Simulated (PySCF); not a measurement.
# C4H4F2O: electronic excitations at several levels of theory, part 2 of 2

PySCF 2.14.0. Atoms count from 0. The steps go on from the part before.

## Step 9: Ultraviolet spectrum: CAM-B3LYP/def2-SVPD

The job: settings as JSON, then the geometry in Å.

```
{"job": {"kind": "uv", "xc": "CAM-B3LYP", "basis": "def2-SVPD", "ip": true}, "charge": 0, "multiplicity": 1}
C      1.726329    -0.518084    -0.349945
O      1.100096     0.721744    -0.065791
C     -0.211383     0.676471     0.015552
C     -1.374221     1.237807     0.197316
F     -2.092308     2.309444     0.412073
C     -1.410183    -0.200992    -0.018521
F     -1.635165    -1.064062     1.037156
H      2.803757    -0.364522    -0.216911
H      1.529579    -0.831589    -1.387517
H      1.375430    -1.300618     0.341149
H     -1.789609    -0.690136    -0.931729
```

Level: TDDFT CAM-B3LYP/def2-SVPD, vertical, gas phase, core orbitals frozen in the response.

The log of the run:

```text
coarse grid: 10088 points
cycle   1  E = -428.9966711682  dE =  1.419e+00  |g| = 7.225e-01  |ddm| = 4.644e+00
cycle   2  E = -428.9413706241  dE =  5.530e-02  |g| = 9.617e-01  |ddm| = 1.641e+00
cycle   3  E = -429.0933047219  dE = -1.519e-01  |g| = 6.733e-02  |ddm| = 8.817e-01
cycle   4  E = -429.0941122710  dE = -8.075e-04  |g| = 2.642e-02  |ddm| = 1.046e-01
cycle   5  E = -429.0942316219  dE = -1.194e-04  |g| = 1.554e-02  |ddm| = 5.097e-02
cycle   6  E = -429.0942838625  dE = -5.224e-05  |g| = 2.257e-03  |ddm| = 2.054e-02
cycle   7  E = -429.0942851239  dE = -1.261e-06  |g| = 6.826e-04  |ddm| = 4.241e-03
final grid: 100736 points
cycle   8  E = -429.1680317029  dE = -2.803e-05  |g| = 4.409e-03  |ddm| = 6.843e-02
cycle   9  E = -429.1680300208  dE =  1.682e-06  |g| = 5.637e-03  |ddm| = 9.690e-03
cycle  10  E = -429.1680350813  dE = -5.060e-06  |g| = 3.193e-04  |ddm| = 4.385e-03
cycle  11  E = -429.1680350999  dE = -1.855e-08  |g| = 1.593e-04  |ddm| = 6.183e-04
cycle  12  E = -429.1680351060  dE = -6.075e-09  |g| = 3.705e-05  |ddm| = 2.526e-04
cycle  13  E = -429.1680351062  dE = -2.497e-10  |g| = 1.583e-05  |ddm| = 6.509e-05
converged SCF energy = -429.1680351062

Static polarisability (au): isotropic 51.999, principal 41.107 49.697 65.193

Singlet excitations
state   eV       nm        f      main configurations
  1   6.3707    194.6   0.02154   H->L 0.84, H->L+1 0.11
  2   7.2887    170.1   0.13297   H->L+2 0.74, H->L+1 0.13
  3   7.6248    162.6   0.01310   H->L+1 0.66, H->L 0.10, H->L+2 0.09
  4   7.9377    156.2   0.01362   H->L+3 0.79
  5   8.1483    152.2   0.02219   H-1->L+2 0.56, H-1->L 0.26
  6   8.2827    149.7   0.01362   H->L+4 0.75
  7   8.3467    148.5   0.05921   H-1->L 0.52, H-1->L+2 0.26
  8   8.6219    143.8   0.02971   H->L+5 0.56, H-2->L+2 0.20
  9   8.6444    143.4   0.04748   H-2->L+2 0.51, H->L+5 0.27
 10   8.8171    140.6   0.00086   H-2->L 0.69, H-2->L+1 0.13

Triplet excitations (Tamm-Dancoff, eV): 5.1098 6.0759 7.4868 7.6242
Vertical ionisation energy (delta-SCF) = 9.7026 eV
```

Run time: 56 s. Hardware: 1 thread of Arm Neoverse V2, shared host; peak memory 0.9 GiB.

In short: HOMO -8.74 eV, LUMO 0.89 eV; lowest singlet 6.37 eV.

## Step 10: TDDFT and polarisability: wB97X-D/def2-SVPD

Same as in step 9 but for these lines:

```diff
@@ -1,2 +1,2 @@
-{"job": {"kind": "uv", "xc": "CAM-B3LYP", "basis": "def2-SVPD", "ip": true}, "charge": 0, "multiplicity": 1}
+{"job": {"kind": "uv", "xc": "wB97X-D", "basis": "def2-SVPD", "ip": true}, "charge": 0, "multiplicity": 1}
 C      1.726329    -0.518084    -0.349945
```

With the program's defaults for keys left out, this is: TDDFT wB97X-D/def2-SVPD, vertical, gas phase, core orbitals frozen in the response.

The log of the run:

```text
coarse grid: 10088 points
cycle   1  E = -429.0158738813  dE =  1.449e+00  |g| = 7.377e-01  |ddm| = 4.616e+00
cycle   2  E = -428.9903090002  dE =  2.556e-02  |g| = 8.895e-01  |ddm| = 1.589e+00
cycle   3  E = -429.1198456742  dE = -1.295e-01  |g| = 6.451e-02  |ddm| = 8.428e-01
cycle   4  E = -429.1206996151  dE = -8.539e-04  |g| = 2.203e-02  |ddm| = 1.084e-01
cycle   5  E = -429.1208009022  dE = -1.013e-04  |g| = 1.305e-02  |ddm| = 5.378e-02
cycle   6  E = -429.1208392517  dE = -3.835e-05  |g| = 2.549e-03  |ddm| = 2.071e-02
cycle   7  E = -429.1208411251  dE = -1.873e-06  |g| = 7.455e-04  |ddm| = 6.624e-03
final grid: 100736 points
cycle   8  E = -429.1857959427  dE = -1.163e-04  |g| = 7.918e-03  |ddm| = 1.688e-01
cycle   9  E = -429.1857955373  dE =  4.054e-07  |g| = 9.111e-03  |ddm| = 2.424e-02
cycle  10  E = -429.1858078871  dE = -1.235e-05  |g| = 5.828e-04  |ddm| = 6.946e-03
cycle  11  E = -429.1858079746  dE = -8.742e-08  |g| = 4.025e-04  |ddm| = 2.585e-03
cycle  12  E = -429.1858080140  dE = -3.940e-08  |g| = 1.042e-04  |ddm| = 8.576e-04
cycle  13  E = -429.1858080166  dE = -2.628e-09  |g| = 2.909e-05  |ddm| = 1.945e-04
cycle  14  E = -429.1858080169  dE = -3.029e-10  |g| = 1.298e-05  |ddm| = 1.100e-04
converged SCF energy = -429.1858080169

Static polarisability (au): isotropic 51.894, principal 41.137 49.542 65.004

Singlet excitations
state   eV       nm        f      main configurations
  1   6.6129    187.5   0.02522   H->L 0.83
  2   7.3796    168.0   0.14965   H->L+2 0.56, H->L+1 0.32
  3   7.9957    155.1   0.00822   H->L+1 0.46, H->L+2 0.23, H->L+4 0.10
  4   8.1769    151.6   0.01192   H-1->L+2 0.49, H->L+3 0.19, H-1->L+1 0.12
  5   8.2762    149.8   0.01118   H->L+3 0.58, H-1->L+2 0.14
  6   8.5489    145.0   0.04061   H-1->L 0.52, H-2->L+2 0.14, H-1->L+1 0.11
  7   8.6266    143.7   0.01581   H->L+4 0.67
  8   8.7027    142.5   0.07188   H-2->L+2 0.52, H-1->L 0.18, H-2->L+1 0.12
  9   8.9525    138.5   0.03858   H->L+5 0.75
 10   9.0601    136.8   0.00401   H-2->L 0.70, H-2->L+1 0.15

Triplet excitations (Tamm-Dancoff, eV): 5.2270 6.3841 7.7064 7.9010
Vertical ionisation energy (delta-SCF) = 9.6268 eV
```

It took 56 s on 1 thread of Arm Neoverse V2, shared host; peak memory 0.86 GiB.

Key values: HOMO -9.22 eV, LUMO 1.91 eV; lowest singlet 6.61 eV.

## Step 11: TDDFT and polarisability: LC-wPBE/def2-SVPD

Same as in step 10 but for these lines:

```diff
@@ -1,2 +1,2 @@
-{"job": {"kind": "uv", "xc": "wB97X-D", "basis": "def2-SVPD", "ip": true}, "charge": 0, "multiplicity": 1}
+{"job": {"kind": "uv", "xc": "LC-wPBE", "basis": "def2-SVPD", "ip": true}, "charge": 0, "multiplicity": 1}
 C      1.726329    -0.518084    -0.349945
```

Level: TDDFT LC-wPBE/def2-SVPD, vertical, gas phase, core orbitals frozen in the response.

The log of the run:

```text
coarse grid: 10088 points
cycle   1  E = -428.8680623399  dE =  1.566e+00  |g| = 7.782e-01  |ddm| = 4.665e+00
cycle   2  E = -428.8717425920  dE = -3.680e-03  |g| = 8.523e-01  |ddm| = 1.596e+00
cycle   3  E = -428.9893641902  dE = -1.176e-01  |g| = 7.502e-02  |ddm| = 8.396e-01
cycle   4  E = -428.9906169089  dE = -1.253e-03  |g| = 2.134e-02  |ddm| = 1.388e-01
cycle   5  E = -428.9907715622  dE = -1.547e-04  |g| = 8.554e-03  |ddm| = 6.672e-02
cycle   6  E = -428.9907967490  dE = -2.519e-05  |g| = 3.460e-03  |ddm| = 2.098e-02
cycle   7  E = -428.9907977708  dE = -1.022e-06  |g| = 9.479e-04  |ddm| = 9.542e-03
final grid: 100736 points
cycle   8  E = -429.0738526938  dE = -2.775e-05  |g| = 1.298e-02  |ddm| = 6.258e-02
cycle   9  E = -429.0738448343  dE =  7.859e-06  |g| = 1.497e-02  |ddm| = 2.175e-02
cycle  10  E = -429.0738787539  dE = -3.392e-05  |g| = 3.810e-04  |ddm| = 1.023e-02
cycle  11  E = -429.0738787996  dE = -4.563e-08  |g| = 1.883e-04  |ddm| = 1.190e-03
cycle  12  E = -429.0738788093  dE = -9.695e-09  |g| = 3.524e-05  |ddm| = 5.096e-04
cycle  13  E = -429.0738788096  dE = -3.746e-10  |g| = 1.801e-05  |ddm| = 1.274e-04
converged SCF energy = -429.0738788096

Static polarisability (au): isotropic 51.004, principal 40.306 48.660 64.045

Singlet excitations
state   eV       nm        f      main configurations
  1   6.8577    180.8   0.02377   H->L 0.71, H->L+1 0.15
  2   7.4991    165.3   0.17233   H->L+3 0.59, H->L+2 0.18
  3   8.3232    149.0   0.00736   H-1->L+3 0.51, H-1->L+2 0.15
  4   8.4332    147.0   0.00611   H->L+1 0.50, H->L+4 0.16, H->L 0.11
  5   8.6212    143.8   0.01472   H->L+2 0.53, H->L+3 0.17
  6   8.7245    142.1   0.00378   H-2->L+3 0.50, H-2->L+2 0.10
  7   8.9300    138.8   0.10113   H-1->L 0.59
  8   9.0626    136.8   0.01740   H->L+4 0.48, H->L+1 0.13, H->L+2 0.10
  9   9.3014    133.3   0.01185   H-2->L 0.42, H->L+5 0.22, H-2->L+1 0.11
 10   9.3349    132.8   0.03115   H->L+5 0.38, H-2->L 0.17

Triplet excitations (Tamm-Dancoff, eV): 5.0328 6.4893 7.7662 8.1083
Vertical ionisation energy (delta-SCF) = 9.7679 eV
```

It took 61 s on 1 thread of Arm Neoverse V2, shared host; peak memory 0.81 GiB.

In short: HOMO -10.02 eV, LUMO 1.99 eV; lowest singlet 6.86 eV.

## Step 12: Ultraviolet spectrum: PBE0/6-31G*

Same as in step 11 but for these lines:

```diff
@@ -1,2 +1,2 @@
-{"job": {"kind": "uv", "xc": "LC-wPBE", "basis": "def2-SVPD", "ip": true}, "charge": 0, "multiplicity": 1}
+{"job": {"kind": "uv", "xc": "PBE0", "basis": "6-31G*"}, "charge": 0, "multiplicity": 1}
 C      1.726329    -0.518084    -0.349945
```

With the program's defaults for keys left out, this is: TDDFT PBE0/6-31G*, vertical, gas phase, core orbitals frozen in the response.

The log of the run:

```text
coarse grid: 10088 points
cycle   1  E = -429.0961669107  dE =  1.329e+00  |g| = 7.193e-01  |ddm| = 3.384e+00
cycle   2  E = -428.9857792885  dE =  1.104e-01  |g| = 1.087e+00  |ddm| = 1.426e+00
cycle   3  E = -429.1832815777  dE = -1.975e-01  |g| = 1.007e-01  |ddm| = 9.677e-01
cycle   4  E = -429.1850255855  dE = -1.744e-03  |g| = 5.021e-02  |ddm| = 1.313e-01
cycle   5  E = -429.1855247202  dE = -4.991e-04  |g| = 1.683e-02  |ddm| = 5.664e-02
cycle   6  E = -429.1855890332  dE = -6.431e-05  |g| = 3.287e-03  |ddm| = 1.893e-02
cycle   7  E = -429.1855912569  dE = -2.224e-06  |g| = 1.006e-03  |ddm| = 3.495e-03
final grid: 100736 points
cycle   8  E = -429.1547556792  dE = -1.506e-05  |g| = 1.091e-02  |ddm| = 2.023e-02
cycle   9  E = -429.1547268129  dE =  2.887e-05  |g| = 1.684e-02  |ddm| = 1.951e-02
cycle  10  E = -429.1547784833  dE = -5.167e-05  |g| = 1.191e-03  |ddm| = 1.247e-02
cycle  11  E = -429.1547788113  dE = -3.280e-07  |g| = 3.181e-04  |ddm| = 1.271e-03
cycle  12  E = -429.1547788315  dE = -2.016e-08  |g| = 1.338e-04  |ddm| = 4.076e-04
cycle  13  E = -429.1547788353  dE = -3.827e-09  |g| = 2.548e-05  |ddm| = 1.303e-04
cycle  14  E = -429.1547788355  dE = -1.427e-10  |g| = 5.855e-06  |ddm| = 2.752e-05
converged SCF energy = -429.1547788355

Static polarisability (au): isotropic 43.160, principal 31.324 41.050 57.106

Singlet excitations
state   eV       nm        f      main configurations
  1   7.5370    164.5   0.16701   H->L 0.81
  2   7.7962    159.0   0.04016   H->L+1 0.78
  3   8.1443    152.2   0.01747   H-1->L 0.86, H->L+1 0.09
  4   8.5703    144.7   0.01182   H-2->L 0.92
  5   8.8591    140.0   0.00949   H->L+2 0.73, H->L+3 0.22
  6   9.0236    137.4   0.00564   H->L+3 0.72, H->L+2 0.22
  7   9.6226    128.8   0.08978   H-1->L+1 0.78
  8   9.8160    126.3   0.02116   H->L+4 0.74, H->L+6 0.15
  9   9.8795    125.5   0.03806   H->L+5 0.41, H->L+6 0.16, H->L+4 0.15
 10  10.0617    123.2   0.00812   H->L+5 0.52, H->L+6 0.27, H->L+7 0.11

Triplet excitations (Tamm-Dancoff, eV): 5.1773 7.2271 7.6121 8.0253
```

It took 13 s on 1 thread of Arm Neoverse V2, shared host; peak memory 0.59 GiB.

This run: HOMO -6.92 eV, LUMO 1.40 eV; lowest singlet 7.54 eV.

## Step 13: Run by run: electronic excitations

Excitations and ground-state properties, with basis size and wall time:

```
                run  lowest singlet (eV)  brightest (eV)      f  gap (eV)  α (Å³)  μ (D)  functions  time
       HF/def2-SVPD                 7.27            8.00  0.188     12.59    7.13   3.19        181  16 s
      LDA/def2-SVPD                 5.79            7.15  0.077      5.63    8.15   2.96        181  32 s
      PBE/def2-SVPD                 5.72            7.11  0.074      5.62    8.12   2.88        181  51 s
    B3LYP/def2-SVPD                 6.12            7.15  0.101      7.13    7.83   3.00        181  46 s
     PBE0/def2-SVPD                 6.36            7.23  0.065      7.66    7.73   2.98        181  48 s
BHandHLYP/def2-SVPD                 6.65            7.53  0.144      9.34    7.47   3.11        181  48 s
CAM-B3LYP/def2-SVPD                 6.37            7.29  0.133      9.63    7.71   3.05        181  56 s
  wB97X-D/def2-SVPD                 6.61            7.38  0.150     11.13    7.69   3.01        181  56 s
  LC-wPBE/def2-SVPD                 6.86            7.50  0.172     12.01    7.56   3.03        181  61 s
        PBE0/6-31G*                 7.54            7.54  0.167      8.32    6.40   2.73        106  13 s
```

## Step 14: Results

The summary covers parts 1 to 2.

| quantity | value |
| --- | --- |
| point group | C1 |
| rotational constants (main isotopes) | 3.81, 1.98, 1.37 GHz |
| lowest singlet (HF/def2-SVPD) | 7.27 eV (170 nm), f = 0.040 |
| brightest single state of those computed | state 2, 8.00 eV, f = 0.188 |
| lowest triplet | 4.92 eV |
| vertical ionisation energy (ΔSCF) | 8.95 eV |
| range of the lowest singlet | 5.72 to 7.54 eV |

What this shows: Single values in the summary come from the first run of each kind that ended normally (HF/def2-SVPD), which need not be the best level. Over 8 steps the energy fell by 0.190 eV; of the close pairs, C2–C3 changed most, 1.257 to 1.304 Å. The lowest singlet, at 7.27 eV, is HOMO→LUMO 0.57, HOMO→LUMO+1 0.23 and is weak; of the 10 states computed, the strongest absorption comes from state 2 at 8.00 eV. The lowest triplet lies 2.36 eV below the lowest singlet (triplets in Tamm-Dancoff, singlets in full TDDFT). At HF/def2-SVPD, the highest states lie near or above the ionisation energy, where they hang on the basis. The orbital energy would give 10.33 eV for ionisation, ΔSCF gives 8.95 eV. The lowest singlet runs from 5.72 eV (PBE/def2-SVPD) to 7.54 eV (PBE0/6-31G*), while the orbital gap spans 5.62 to 12.59 eV. The lowest state need not be the same one in every run.
